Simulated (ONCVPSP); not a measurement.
**An ONCV potential for Ta, from input to tests**

Aim: build the potential from the settings below, then test how well it stands in for the atom: other configurations, scattering, ghost states and the plane-wave cutoff that it needs.

Program: ONCVPSP 4.0.1.1 (patched build). Reference atom: LDA (Perdew-Wang 92), scalar-relativistic, spherical and spin-unpolarised. All values are calculated.

### 1 Settings

Typed settings, in words:

```
element                 : tantalum (Ta, Z = 73)
type                    : optimised norm-conserving Vanderbilt (ONCV)
frozen core             : [Kr] 4d10
valence charge          : 27
reference configuration : 4f14 5s2 5p6 5d3 6s2
partial waves           : 5s+6s: rc 2.15 bohr, ncon 4, nbas 9, qcut 7.1 1/bohr, 3 projectors, debl 0.8 Ha; 5p: rc 1.90 bohr, ncon 4, nbas 8, qcut 9.1 1/bohr, 2 projectors, debl 3.8 Ha; 5d: rc 3.05 bohr, ncon 3, nbas 8, qcut 5.4 1/bohr, 2 projectors, debl 1.7 Ha; 4f: rc 0.75 bohr, ncon 4, nbas 9, qcut 22 1/bohr, local
local potential         : the f channel
core correction         : Teter function, fcfact 1.75, rcfact 1.2
```

An earlier all-electron run gives the scale for the radii.

All-electron outer shells of the reference configuration (LDA (PZ), scalar-relativistic, ld1.x):

```
shell  level (eV)  outermost node (bohr)  outermost maximum (bohr)
   4d     -222.00                   0.22                      0.46
   5s      -73.19                   0.54                      0.98
   5p      -39.56                   0.58                      1.13
   4f      -24.93                      –                      0.44
   6s       -5.62                   1.32                      2.74
   5d       -3.79                   0.65                      1.58
   6p       -1.48                   1.59                      3.89
```

### 2 Generation

Ta.dat reads:

```
# ATOM AND REFERENCE CONFIGURATION
# atsym  z   nc   nv     iexc    psfile
  Ta 73.00    9    5  -001012      upf
#
#   n    l    f
    1    0    2.00
    2    0    2.00
    2    1    6.00
    3    0    2.00
    3    1    6.00
    3    2   10.00
    4    0    2.00
    4    1    6.00
    4    2   10.00
    4    3   14.00
    5    0    2.00
    5    1    6.00
    5    2    3.00
    6    0    2.00
#
# PSEUDOPOTENTIAL AND OPTIMIZATION
# lmax
    3
#
#   l,   rc,      ep,       ncon, nbas, qcut
    0    2.15    0.00    4    9    7.10
    1    1.90    0.00    4    8    9.10
    2    3.05    0.00    3    8    5.40
    3    0.75    0.00    4    9   22.00
#
# LOCAL POTENTIAL
# lloc, lpopt,  rc(5),   dvloc0
    3    5    0.75    0.00
#
# VANDERBILT-KLEINMAN-BYLANDER PROJECTORs
# l, nproj, debl
    0    3    0.80
    1    2    3.80
    2    2    1.70
    3    0    0.70
#
# MODEL CORE CHARGE
# icmod, fcfact, rcfact
    3    1.75    1.20
#
# LOG DERIVATIVE ANALYSIS
# epsh1, epsh2, depsh
   -4.00    5.00    0.02
#
# OUTPUT GRID
# rlmax, drl
    6.00    0.01
#
# TEST CONFIGURATIONS
# ncnf
    4
# nvcnf
#   n    l    f
    5
    4    3   14.00
    5    0    2.00
    5    1    6.00
    5    2    3.00
    6    0    1.00
#
    5
    4    3   14.00
    5    0    2.00
    5    1    6.00
    5    2    3.00
    6    0    0.00
#
    5
    4    3   14.00
    5    0    2.00
    5    1    6.00
    5    2    2.00
    6    0    0.00
#
    5
    4    3   14.00
    5    0    2.00
    5    1    6.00
    5    2    2.00
    6    0    2.00
#
```

Started as:

```sh
$ oncvpsp.x < Ta.dat > Ta.out
```

What the program wrote to Ta.out (without the consistency checks and plot data):

```text
ONCVPSP  (Optimized Norm-Conservinng Vanderbilt PSeudopotential)
scalar-relativistic version 4.0.1.1, modified

#   n    l    f        energy (Ha)
    1    0    2.00    -2.4737703E+03
    2    0    2.00    -4.2506209E+02
    2    1    6.00    -3.7263265E+02
    3    0    2.00    -9.7354838E+01
    3    1    6.00    -8.1763684E+01
    3    2   10.00    -6.3541866E+01
    4    0    2.00    -1.9824077E+01
    4    1    6.00    -1.4707383E+01
    4    2   10.00    -8.1583744E+00
    4    3   14.00    -9.1612882E-01
    5    0    2.00    -2.6898249E+00
    5    1    6.00    -1.4538906E+00
    5    2    3.00    -1.3900802E-01
    6    0    2.00    -2.0626629E-01

Reference configufation results
  iterations    28
  all-electron total energy (Ha)   -1.55953442D+04

Begin loop to  construct optimized pseudo wave functions
and semi-local pseudopoentials for all angular momenta

   Wellstate for l =  0  n =  7
     eigenvalue =   0.5937
     asymptotic potential =   1.0937
     half-point radius =  4.9484

Calculating optimized projector #   1

 for l=   0

    Fraction of norm inside rc  0.989214
    Optimizing pswf for qcut=   7.10 a_B^-1,  ecut=  25.22 Ha
    Residual kinetic energy error=  8.31D-09 Ha

    Energy error per electron        Cutoff
         Ha          eV             Ha
         0.01000     0.27211        5.75
         0.00100     0.02721       13.13
         0.00010     0.00272       16.56
         0.00001     0.00027       19.30

Calculating optimized projector #   2

 for l=   0

    Fraction of norm inside rc  0.144625
    Optimizing pswf for qcut=   7.10 a_B^-1,  ecut=  25.22 Ha
    Residual kinetic energy error=  4.88D-08 Ha

    Energy error per electron        Cutoff
         Ha          eV             Ha
         0.01000     0.27211        4.24
         0.00100     0.02721       12.99
         0.00010     0.00272       17.02
         0.00001     0.00027       20.09

Calculating optimized projector #   3

 for l=   0

    Fraction of norm inside rc  0.154082
    Optimizing pswf for qcut=   7.10 a_B^-1,  ecut=  25.22 Ha
    Residual kinetic energy error=  1.26D-07 Ha

    Energy error per electron        Cutoff
         Ha          eV             Ha
         0.01000     0.27211        6.84
         0.00100     0.02721       14.31
         0.00010     0.00272       18.28
         0.00001     0.00027       21.25

   Wellstate for l =  1  n =  7
     eigenvalue =   2.3461
     asymptotic potential =   2.8461
     half-point radius =  3.1805

Calculating optimized projector #   1

 for l=   1

    Fraction of norm inside rc  0.902925
    Optimizing pswf for qcut=   9.10 a_B^-1,  ecut=  41.42 Ha
    Residual kinetic energy error=  1.21D-08 Ha

    Energy error per electron        Cutoff
         Ha          eV             Ha
         0.01000     0.27211        8.50
         0.00100     0.02721       20.05
         0.00010     0.00272       25.80
         0.00001     0.00027       30.21

Calculating optimized projector #   2

 for l=   1

    Fraction of norm inside rc  0.164393
    Optimizing pswf for qcut=   9.10 a_B^-1,  ecut=  41.42 Ha
    Residual kinetic energy error=  1.87D-08 Ha

    Energy error per electron        Cutoff
         Ha          eV             Ha
         0.01000     0.27211        9.81
         0.00100     0.02721       23.36
         0.00010     0.00272       28.72
         0.00001     0.00027       32.81

   Wellstate for l =  2  n =  8
     eigenvalue =   1.5610
     asymptotic potential =   2.0610
     half-point radius =  6.3799

Calculating optimized projector #   1

 for l=   2

    Fraction of norm inside rc  0.813743
    Optimizing pswf for qcut=   5.40 a_B^-1,  ecut=  14.58 Ha
    Residual kinetic energy error=  4.62D-08 Ha

    Energy error per electron        Cutoff
         Ha          eV             Ha
         0.01000     0.27211        7.13
         0.00100     0.02721        9.15
         0.00010     0.00272       10.80
         0.00001     0.00027       12.17

Calculating optimized projector #   2

 for l=   2

    Fraction of norm inside rc  0.205202
    Optimizing pswf for qcut=   5.40 a_B^-1,  ecut=  14.58 Ha
    Residual kinetic energy error=  9.06D-07 Ha

    Energy error per electron        Cutoff
         Ha          eV             Ha
         0.01000     0.27211        8.13
         0.00100     0.02721       10.34
         0.00010     0.00272       11.97
         0.00001     0.00027       13.41

Calculating optimized projector #   1

 for l=   3

    Fraction of norm inside rc  0.714907
    Optimizing pswf for qcut=  22.03 a_B^-1,  ecut= 242.60 Ha
    Residual kinetic energy error=  4.65D-05 Ha

    Energy error per electron        Cutoff
         Ha          eV             Ha
         0.01000     0.27211      191.72
         0.00100     0.02721      215.22
         0.00010     0.00272      234.86
         0.00001     0.00027      562.94

Construct Vanderbilt / Kleinmman-Bylander projectors

B matrix Hermiticity error, ll=   0
   1   2    3.0869E-04
   1   3   -4.2162E-04
   2   3    3.8333E-05

  Orthonormal projector coefficients  5.4533E+01  3.4018E+00  8.8825E-01

B matrix Hermiticity error, ll=   1
   1   2   -5.5173E-04

  Orthonormal projector coefficients  3.1495E+01  1.3975E+00

B matrix Hermiticity error, ll=   2
   1   2    8.9152E-05

  Orthonormal projector coefficients  1.1875E+01 -7.2440E-01

Model core correction analysis
  based on d2Exc/dn_idn_j

d2excae - all-electron derivatives

   -2.332164D-02   -1.145308D-02   -8.352076D-03   -2.817773D-03
   -9.302011D-04
   -1.145296D-02   -2.522943D-02   -2.240763D-02   -9.611756D-03
   -1.909841D-03
   -8.351991D-03   -2.240762D-02   -2.262051D-02   -1.289316D-02
   -3.287772D-03
   -2.817747D-03   -9.611773D-03   -1.289312D-02   -1.657044D-02
   -1.352020D-02
   -9.301913D-04   -1.909824D-03   -3.287623D-03   -1.351807D-02
   -2.197310D-02

d2excps - pseudofunction derivatives with no core correction

   -4.595832D-02   -2.144781D-02   -1.169740D-02   -2.597990D-03
   -1.681528D-03
   -2.144789D-02   -2.462493D-02   -2.180199D-02   -8.583677D-03
   -1.965703D-03
   -1.169736D-02   -2.180190D-02   -2.371390D-02   -1.295037D-02
   -3.232428D-03
   -2.597966D-03   -8.583628D-03   -1.295029D-02   -1.774350D-02
   -1.375018D-02
   -1.681538D-03   -1.965696D-03   -3.232282D-03   -1.374811D-02
   -2.191405D-02

rms 2nd derivative error    5.446958E-03

rmatch, rhocmatch    0.6785   43.1572

Teter function model core charge with specified parameters

d2excps - pseudofunction derivatives with core correction

   -4.062975D-02   -1.956305D-02   -1.108175D-02   -2.544400D-03
   -1.523341D-03
   -1.956306D-02   -2.336127D-02   -2.136327D-02   -8.533112D-03
   -1.864631D-03
   -1.108169D-02   -2.136316D-02   -2.346054D-02   -1.291638D-02
   -3.201150D-03
   -2.544374D-03   -8.533061D-03   -1.291630D-02   -1.773806D-02
   -1.374687D-02
   -1.523343D-03   -1.864609D-03   -3.201003D-03   -1.374479D-02
   -2.190575D-02

rms 2nd derivative error    4.275823E-03

Pseudoatom total energy -336.828898

Diagnostic tests using Vanderbilt-Kleinman-Bylander pseudopotentials
  1 or more projectors used as specified by nproj input data

   l    rcore       rmatch      e in        delta e   norm test  slope test

   0   2.1526546   2.2180138  -2.6898249   0.0000013   1.0002172   1.0001964
   0   2.1526546   2.2180138  -0.2062663   0.0000007   1.0000261   1.0000215
   0   2.1526546   2.2180138   0.5937337   0.0000069   1.0001587   1.0001587

   1   1.9099181   1.9679073  -1.4538906  -0.0000006   1.0001289   1.0001335
   1   1.9099181   1.9679073   2.3461094   0.0000548   1.0002297   1.0002297

   2   3.0637633   3.1567858  -0.1390080  -0.0000024   1.0000340   1.0000280
   2   3.0637633   3.1567858   1.5609920  -0.0000070   1.0000661   1.0000661

   3   0.7511553   0.7739620  -0.9161288   0.0001128   1.0000227   0.9999301

 Testing for bound ghosts
   n   l    E NL Schr. Eq   E Basis Diag.   E Cutoff

       0                      -38.777998     97.32  WARNING - GHOST(-)
   1   0       -2.689824       -2.685578     97.32
   2   0       -0.206266       -0.193649     97.32

       1                      -24.063527     83.35  WARNING - GHOST(-)
   2   1       -1.453891       -1.452447     83.35

       2                      -13.381042     36.75  WARNING - GHOST(-)
   3   2       -0.139010       -0.138428     36.75

 Testing for highly-localized positive-energy ghosts
       l    <radius>/rc     E Basis Diag.   E Cutoff

       0        0.319985        6.509821     97.32  WARNING - GHOST(+)

Test configuration 0

   n   l     f        eae           eps        diff
   1   0  2.0000-2473.77031256
   2   0  2.0000 -425.06208905
   2   1  6.0000 -372.63264963
   3   0  2.0000  -97.35483788
   3   1  6.0000  -81.76368361
   3   2 10.0000  -63.54186609
   4   0  2.0000  -19.82407657
   4   1  6.0000  -14.70738333
   4   2 10.0000   -8.15837441
   4   3 14.0000   -0.91612882   -0.91601599    1.13D-04
   5   0  2.0000   -2.68982487   -2.68982356    1.32D-06
   5   1  6.0000   -1.45389064   -1.45389121   -5.67D-07
   5   2  3.0000   -0.13900802   -0.13901043   -2.40D-06
   6   0  2.0000   -0.20626629   -0.20626563    6.60D-07

    Total energies and differences
      AE_ref= -1.55953442D+04  AE_tst= -1.55953442D+04  dif=  0.00D+00
      PS_ref= -3.36828898D+02  PS_tst= -3.36828898D+02  dif= -2.27D-13
      PSP excitation error=  2.27D-13

Test configuration 1

   n   l     f        eae           eps        diff
   1   0  2.0000-2474.04028140
   2   0  2.0000 -425.33030804
   2   1  6.0000 -372.90093880
   3   0  2.0000  -97.62313853
   3   1  6.0000  -82.03198611
   3   2 10.0000  -63.81005602
   4   0  2.0000  -20.09243828
   4   1  6.0000  -14.97572689
   4   2 10.0000   -8.42663470
   4   3 14.0000   -1.18428729   -1.18800103   -3.71D-03
   5   0  2.0000   -2.95784342   -2.95969867   -1.86D-03
   5   1  6.0000   -1.72213146   -1.72299895   -8.67D-04
   5   2  3.0000   -0.39533187   -0.39558539   -2.54D-04
   6   0  1.0000   -0.43753262   -0.43763440   -1.02D-04

    Total energies and differences
      AE_ref= -1.55953442D+04  AE_tst= -1.55950247D+04  dif=  3.19D-01
      PS_ref= -3.36828898D+02  PS_tst= -3.36509267D+02  dif=  3.20D-01
      PSP excitation error= -1.41D-04

Test configuration 2

   n   l     f        eae           eps        diff
   1   0  2.0000-2474.35260788
   2   0  2.0000 -425.64023169
   2   1  6.0000 -373.21097073
   3   0  2.0000  -97.93277729
   3   1  6.0000  -82.34163088
   3   2 10.0000  -64.11960479
   4   0  2.0000  -20.40215602
   4   1  6.0000  -15.28544159
   4   2 10.0000   -8.73625985
   4   3 14.0000   -1.49362762   -1.50238172   -8.75D-03
   5   0  2.0000   -3.26645362   -3.27081608   -4.36D-03
   5   1  6.0000   -2.02985650   -2.03199430   -2.14D-03
   5   2  3.0000   -0.68465087   -0.68525324   -6.02D-04

    Total energies and differences
      AE_ref= -1.55953442D+04  AE_tst= -1.55944624D+04  dif=  8.82D-01
      PS_ref= -3.36828898D+02  PS_tst= -3.35946525D+02  dif=  8.82D-01
      PSP excitation error= -5.88D-04

Test configuration 3

   n   l     f        eae           eps        diff
   1   0  2.0000-2474.81796007
   2   0  2.0000 -426.10728867
   2   1  6.0000 -373.67805476
   3   0  2.0000  -98.39650394
   3   1  6.0000  -82.80538417
   3   2 10.0000  -64.58394658
   4   0  2.0000  -20.86588655
   4   1  6.0000  -15.74938122
   4   2 10.0000   -9.20048878
   4   3 14.0000   -1.95672383   -1.95649309    2.31D-04
   5   0  2.0000   -3.72505846   -3.72383662    1.22D-03
   5   1  6.0000   -2.47825981   -2.47681836    1.44D-03
   5   2  2.0000   -1.08242924   -1.07925088    3.18D-03

    Total energies and differences
      AE_ref= -1.55953442D+04  AE_tst= -1.55935831D+04  dif=  1.76D+00
      PS_ref= -3.36828898D+02  PS_tst= -3.35068051D+02  dif=  1.76D+00
      PSP excitation error=  2.38D-04

Test configuration 4

   n   l     f        eae           eps        diff
   1   0  2.0000-2474.13175451
   2   0  2.0000 -425.42587146
   2   1  6.0000 -372.99637595
   3   0  2.0000  -97.71695787
   3   1  6.0000  -82.12581461
   3   2 10.0000  -63.90437646
   4   0  2.0000  -20.18636181
   4   1  6.0000  -15.06982205
   4   2 10.0000   -8.52107121
   4   3 14.0000   -1.27840378   -1.27076686    7.64D-03
   5   0  2.0000   -3.05036129   -3.04595969    4.40D-03
   5   1  6.0000   -1.80840097   -1.80591842    2.48D-03
   5   2  2.0000   -0.45453281   -0.45262673    1.91D-03
   6   0  2.0000   -0.46937250   -0.46929208    8.04D-05

    Total energies and differences
      AE_ref= -1.55953442D+04  AE_tst= -1.55950535D+04  dif=  2.91D-01
      PS_ref= -3.36828898D+02  PS_tst= -3.36538966D+02  dif=  2.90D-01
      PSP excitation error=  7.52D-04
```

Wall time 8.2 s (1 thread of Neoverse-N1, shared host).

Partial waves on a coarse radial grid (AE all-electron, PS pseudo):

| r (bohr) | 5p AE | 5p PS |
| --- | --- | --- |
| 0.152 | 0.3509 | 0.0379 |
| 0.305 | -0.3747 | 0.1506 |
| 0.458 | -0.4260 | 0.3254 |
| 0.610 | 0.0982 | 0.5328 |
| 0.762 | 0.5980 | 0.7345 |
| 0.915 | 0.8986 | 0.8906 |
| 1.068 | 1.0122 | 0.9713 |
| 1.220 | 1.0014 | 0.9718 |
| 1.372 | 0.9216 | 0.9084 |
| 1.525 | 0.8100 | 0.8062 |
| 1.678 | 0.6905 | 0.6899 |
| 1.830 | 0.5770 | 0.5770 |
| 1.982 | 0.4750 | 0.4749 |
| 2.135 | 0.3861 | 0.3860 |
| 2.288 | 0.3111 | 0.3111 |
| 2.440 | 0.2494 | 0.2494 |
| 2.592 | 0.1989 | 0.1989 |
| 2.745 | 0.1578 | 0.1578 |
| 2.898 | 0.1247 | 0.1247 |
| 3.050 | 0.0984 | 0.0984 |
| 3.202 | 0.0775 | 0.0775 |
| 3.355 | 0.0608 | 0.0608 |
| 3.508 | 0.0476 | 0.0476 |
| 3.660 | 0.0373 | 0.0373 |
| 3.812 | 0.0292 | 0.0292 |
| 3.965 | 0.0228 | 0.0228 |

Densities times 4π (e/bohr³); a dash where the program caps the true core:

| r (bohr) | pseudo valence | true core | model core |
| --- | --- | --- | --- |
| 0.152 | 15.54 | – | 67.62 |
| 0.458 | 141.3 | 228.8 | 26.86 |
| 0.762 | 30.32 | 20.21 | 3.483 |
| 1.068 | 11.4 | 1.099 | 0.0532 |
| 1.372 | 4.894 | 0.06175 | 0.00156 |
| 1.678 | 2.053 | 0.003631 | 2.343e-05 |
| 1.982 | 0.9307 | 0.0002283 | 4.234e-06 |
| 2.288 | 0.4814 | 1.475e-05 | 4.665e-06 |
| 2.592 | 0.2848 | 9.953e-07 | 0 |
| 2.898 | 0.1824 | 1e-07 | 0 |
| 3.202 | 0.1211 | 0 | 0 |
| 3.508 | 0.08076 | 0 | 0 |
| 3.812 | 0.05391 | 0 | 0 |

### 3 Transferability, from the output's test configurations

Excitation and ionisation energies from 4f14 5s2 5p6 5d3 6s2, with the error of the potential.

```csv
valence configuration,charge,ΔE all-electron (eV),error AE − PS (meV)
4f14 5s2 5p6 5d3 6s1,+1,8.694,-3.8
4f14 5s2 5p6 5d3 6s0,+2,23.995,-16
4f14 5s2 5p6 5d2 6s0,+3,47.922,+6.5
4f14 5s2 5p6 5d2 6s2,+1,7.910,+20
```

### 4 Does it scatter like the atom?

Taken from the files of the generation run. The phase is arctan(r·R′/R) of the radial function R, unwrapped, with energies in Ha. A pole is an energy at which the radial function vanishes at the test radius. The pseudo phase is shifted by a multiple of π to meet the all-electron one at the reference energy. Levels narrower than the energy grid can be missing from the poles. The last column is the largest difference on the grid between −0.5 and +0.5 Ha.

| channel | radius (bohr) | reference (Ha) | poles AE | poles PS | window around the reference with phases within 0.05 rad (Ha) | largest difference near zero (rad) |
| --- | --- | --- | --- | --- | --- | --- |
| s | 2.18 | -0.21 | -2.61, 2.74 | -2.61, 2.74 | the whole range | 0.000 |
| p | 1.93 | -1.45 | -0.98 | -0.98 | the whole range | 0.000 |
| d | 3.10 | -0.14 | 0.03, 2.19 | 0.03, 2.20 | below 3.2 | 0.002 |
| f | 0.76 | -0.92 | 2.73 | 3.13 | above -3.6 | 0.005 |

Phases (rad) along the scan:

| E (Ha) | f AE | f PS | s AE | s PS |
| --- | --- | --- | --- | --- |
| -3.98 | 0.185 | 0.240 | 1.327 | 1.327 |
| -3.50 | -0.048 | 0.000 | 1.280 | 1.280 |
| -3.02 | -0.303 | -0.268 | 1.099 | 1.099 |
| -2.54 | -0.550 | -0.530 | -1.644 | -1.644 |
| -2.06 | -0.765 | -0.757 | -1.816 | -1.816 |
| -1.58 | -0.941 | -0.938 | -1.914 | -1.914 |
| -1.10 | -1.079 | -1.079 | -2.051 | -2.051 |
| -0.62 | -1.188 | -1.188 | -2.339 | -2.339 |
| -0.14 | -1.275 | -1.273 | -3.101 | -3.101 |
| 0.34 | -1.346 | -1.342 | -4.007 | -4.007 |
| 0.82 | -1.405 | -1.397 | -4.369 | -4.369 |
| 1.30 | -1.455 | -1.444 | -4.523 | -4.523 |
| 1.78 | -1.498 | -1.484 | -4.609 | -4.609 |
| 2.26 | -1.537 | -1.518 | -4.667 | -4.667 |
| 2.74 | -1.571 | -1.549 | -4.713 | -4.713 |
| 3.22 | -1.603 | -1.576 | -4.753 | -4.754 |
| 3.70 | -1.632 | -1.600 | -4.796 | -4.796 |
| 4.18 | -1.660 | -1.623 | -4.847 | -4.848 |
| 4.66 | -1.687 | -1.644 | -4.923 | -4.926 |

### 5 Convergence and ghost test

From the same output: the cutoffs (Ha) at which the residual kinetic energy of the hardest occupied pseudo-wave falls to 1 and 0.1 mHa per electron are 215 Ha and 235 Ha.

The program's own ghost test: GHOST(-) flagged for s at -1055.2 eV, p at -654.8 eV, d at -364.1 eV; GHOST(+) flagged for s at 177.1 eV.

Cutoff (Ha) at which the first wave of each channel reaches a given error (Ha per electron):

| error | s | p | d | f |
| --- | --- | --- | --- | --- |
| 1.0e-02 | 5.8 | 8.5 | 7.1 | 191.7 |
| 3.2e-03 | 10.8 | 16.0 | 8.2 | 204.3 |
| 1.0e-03 | 13.1 | 20.0 | 9.1 | 215.2 |
| 3.2e-04 | 15.1 | 23.2 | 10.2 | 225.0 |
| 1.0e-04 | 16.6 | 25.8 | 10.8 | 234.9 |
| 3.2e-05 | 18.2 | 28.2 | 11.5 | 276.5 |
| 1.0e-05 | 19.3 | 30.2 | 12.2 | 562.9 |

### 6 Results

```
                                                quantity                                               value
  cutoffs for 1 and 0.1 mHa per electron, occupied waves                                   215 Ha and 235 Ha
                                            bound ghosts  s at -1055.20 eV, p at -654.80 eV, d at -364.12 eV
                                          GHOST(+) flags                                         s at 177 eV
                            largest test error (AE − PS)                   +20 meV, for 4f14 5s2 5p6 5d2 6s2
largest phase difference near zero energy, channels read                                           0.005 rad
 rms error of d²Exc/dn², without and with the model core                                   5.45 and 4.28 mHa
```

**Reading.** A bound ghost (s, p, d) makes it unfit for use: electrons can fall into a state that the atom doesn't have. The worst unpolarised test, 4f14 5s2 5p6 5d2 6s2, is off by 20 meV on 7.9 eV; by total energies transferability rates as good. Atomic tests can pass in spite of a ghost, since they solve only for the levels asked. It counts as very hard, with 215 Ha needed at the looser tolerance. At the looser tolerance the 4f wave is the slowest; 5p needs 20 Ha. Near zero energy the phases of the channels with partial waves agree within 0.005 rad. The program also flags highly localised states, GHOST(+) (s). All of this concerns the isolated atom, not yet a solid.
